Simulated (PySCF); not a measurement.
# C₅H₆NO−: a tour of settings, part 2 of 2

PySCF 2.14.0. Atoms count from 0. The steps go on from the part before.

**6. Excited states and response: HCTH407/6-31G**

What the job is given:

```
{"job": {"kind": "uv", "xc": "HCTH407", "basis": "6-31G", "nstates": 25, "ntriplets": 0, "tda": true}, "charge": -1, "multiplicity": 1}
C      1.239688    -0.782555    -0.324685
C      0.225512     0.304110    -0.068704
C      0.681685     1.597807     0.102118
N      1.056349     2.680506     0.295686
C     -1.190428     0.080430    -0.579644
C     -1.050087    -0.203389     0.891686
O     -1.013132    -1.352626     1.419797
H      2.213431    -0.507908     0.082928
H      0.884611    -1.683877     0.183686
H      1.357043    -0.998568    -1.392113
H     -1.306739    -0.764975    -1.248305
H     -1.736312     0.964757    -0.893846
H     -1.366009     0.666773     1.513668
```

Level: TDA HCTH407/6-31G, vertical, gas phase, core orbitals frozen in the response.

Standard output:

```text
coarse grid: 11304 points
cycle   1  E = -323.7504929448  dE =  1.058e+00  |g| = 1.080e+00  |ddm| = 3.955e+00
cycle   2  E = -319.0750886019  dE =  4.675e+00  |g| = 3.473e+00  |ddm| = 8.616e+00
cycle   3  E = -323.7224505305  dE = -4.647e+00  |g| = 9.756e-01  |ddm| = 8.262e+00
cycle   4  E = -323.9436309820  dE = -2.212e-01  |g| = 5.834e-01  |ddm| = 2.463e+00
cycle   5  E = -323.9954458840  dE = -5.181e-02  |g| = 3.257e-01  |ddm| = 8.819e-01
cycle   6  E = -324.0198009299  dE = -2.436e-02  |g| = 7.946e-02  |ddm| = 4.338e-01
cycle   7  E = -324.0213359396  dE = -1.535e-03  |g| = 2.634e-02  |ddm| = 1.127e-01
cycle   8  E = -324.0215313049  dE = -1.954e-04  |g| = 3.985e-03  |ddm| = 5.306e-02
cycle   9  E = -324.0215331388  dE = -1.834e-06  |g| = 3.066e-03  |ddm| = 1.012e-02
final grid: 110472 points
cycle  10  E = -323.9477374808  dE = -1.773e-05  |g| = 1.246e-02  |ddm| = 4.126e-02
cycle  11  E = -323.9475625192  dE =  1.750e-04  |g| = 3.112e-02  |ddm| = 5.989e-02
cycle  12  E = -323.9477659598  dE = -2.034e-04  |g| = 4.705e-03  |ddm| = 4.946e-02
cycle  13  E = -323.9477716407  dE = -5.681e-06  |g| = 5.510e-04  |ddm| = 7.392e-03
cycle  14  E = -323.9477716811  dE = -4.041e-08  |g| = 3.794e-04  |ddm| = 1.062e-03
cycle  15  E = -323.9477717131  dE = -3.204e-08  |g| = 9.792e-05  |ddm| = 6.333e-04
cycle  16  E = -323.9477717162  dE = -3.070e-09  |g| = 2.052e-05  |ddm| = 2.444e-04
cycle  17  E = -323.9477717163  dE = -1.069e-10  |g| = 6.623e-06  |ddm| = 3.017e-05
converged SCF energy = -323.9477717163

Static polarisability (au): isotropic 62.891, principal 48.178 55.525 84.969

Singlet excitations
state   eV       nm        f      main configurations
  1   3.8547    321.6   0.00065   H->L 0.97
  2   4.3136    287.4   0.00084   H-1->L 1.00
  3   4.5639    271.7   0.00980   H-1->L+1 0.51, H->L+1 0.48
  4   5.2844    234.6   0.01699   H->L+2 0.89
  5   5.5739    222.4   0.04863   H->L+3 0.70, H-1->L+2 0.10
  6   5.6903    217.9   0.07649   H-1->L+2 0.44, H->L+3 0.27, H-1->L+1 0.12
  7   5.9713    207.6   0.10587   H-1->L+2 0.31, H-1->L+3 0.29, H->L+1 0.12
  8   6.1646    201.1   0.05259   H-1->L+3 0.67, H-1->L+2 0.10
  9   6.4873    191.1   0.01636   H->L+4 0.90
 10   6.7728    183.1   0.03917   H->L+5 0.81
 11   6.9717    177.8   0.03966   H-1->L+4 0.96
 12   7.1271    174.0   0.01716   H-1->L+5 0.54, H-2->L 0.33
 13   7.1476    173.5   0.02914   H-2->L 0.50, H-1->L+5 0.39
 14   7.4436    166.6   0.02358   H->L+6 0.88
 15   7.6552    162.0   0.05463   H->L+7 0.70
 16   7.7037    160.9   0.00947   H->L+8 0.91
 17   7.8128    158.7   0.03822   H-2->L+1 0.63, H-3->L 0.22
 18   7.9735    155.5   0.04793   H-1->L+6 0.83, H-1->L+7 0.09
 19   8.1411    152.3   0.03507   H-1->L+7 0.55, H-1->L+8 0.29, H-1->L+6 0.10
 20   8.3316    148.8   0.02485   H-1->L+8 0.37, H-3->L+1 0.24, H-2->L+2 0.10
 21   8.4026    147.6   0.02712   H-5->L 0.78
 22   8.5004    145.9   0.02424   H-2->L+2 0.61, H-3->L+1 0.22
 23   8.5131    145.6   0.02593   H-3->L+1 0.26, H-2->L+2 0.25, H->L+9 0.13
 24   8.7897    141.1   0.03230   H-2->L+3 0.91
 25   8.8582    140.0   0.01950   H-4->L 0.41, H-7->L 0.22, H-6->L 0.16
```

Run time: 12 s. Hardware: 1 thread of Arm Neoverse V1, shared host; peak memory 0.46 GiB.

In short: HOMO 1.09 eV, LUMO 4.88 eV; lowest singlet 3.85 eV.

**7. Run by run: electronic excitations**

Excitations and ground-state properties, with basis size and wall time:

| run | lowest singlet (eV) | brightest (eV) | f | gap (eV) | α (Å³) | functions | time |
| --- | --- | --- | --- | --- | --- | --- | --- |
| PW91/def2-SVPD | 3.25 | 5.79 | 0.186 | 3.19 | 12.78 | 191 | 39 s |
| HCTH407/6-31G | 3.85 | 5.97 | 0.106 | 3.79 | 9.32 | 75 | 12 s |

**8. Results**

The summary covers parts 1 to 2.

```
                                                              quantity                                            value
                                       lowest singlet (PW91/def2-SVPD)                      3.25 eV (382 nm), f = 0.022
                              brightest single state of those computed                     state 16, 5.79 eV, f = 0.186
                                                        lowest triplet                                          3.15 eV
                                ¹³C shifts against TMS (PBE0/def2-SVP)                127.8, 85.5, 32.0, 16.0, -0.2 ppm
¹H shifts against TMS (PBE0/def2-SVP, means over atoms taken as alike)                      5.67, 0.85, 0.48, -0.79 ppm
                                ¹⁵N shifts against NH3 (PBE0/def2-SVP)                                        238.3 ppm
                                ¹⁷O shifts against H2O (PBE0/def2-SVP)                                        132.7 ppm
                         largest coupling of the table (X3LYP/cc-pVDZ)                         ¹J(C,H) C5–H12, 174.4 Hz
                                           range of the lowest singlet                                  3.25 to 3.85 eV
                                         property runs in this session  5, of which 1 failed and 0 gave unsound results
```

In words: Single values in the summary come from the first run of each kind that ended normally (PW91/def2-SVPD; PBE0/def2-SVP; X3LYP/cc-pVDZ), which need not be the best level. The first singlet state (HOMO→LUMO 0.99) lies at 3.25 eV and is weak; of the 25 states computed, the strongest absorption comes from state 16 at 5.79 eV. The lowest triplet lies 0.09 eV below the lowest singlet. The lowest singlet lies above −ε(HOMO); no detachment energy was computed, so the anion's states may not be bound. At PBE0/def2-SVP: The widest tensor belongs to N3: span 401 ppm, with a paramagnetic part of -298 ppm. In the run at X3LYP/cc-pVDZ, the largest coupling of the table is C5–H12, 174.4 Hz, of which the Fermi-contact term gives 173.2 Hz. Couplings across rotatable bonds belong to this one conformer; where others are populated, the observed values are averages. The lowest singlet runs from 3.25 eV (PW91/def2-SVPD) to 3.85 eV (HCTH407/6-31G), while the orbital gap spans 3.19 to 3.79 eV. The lowest state need not be the same one in every run. Couplings from bases without tight functions are rough. At PW91/def2-SVPD the HOMO lies above zero (+0.32 eV), as often for anions in the gas phase: self-interaction error lifts it, or the electron is held by the finite basis alone; counter-ions and solvent are missing.
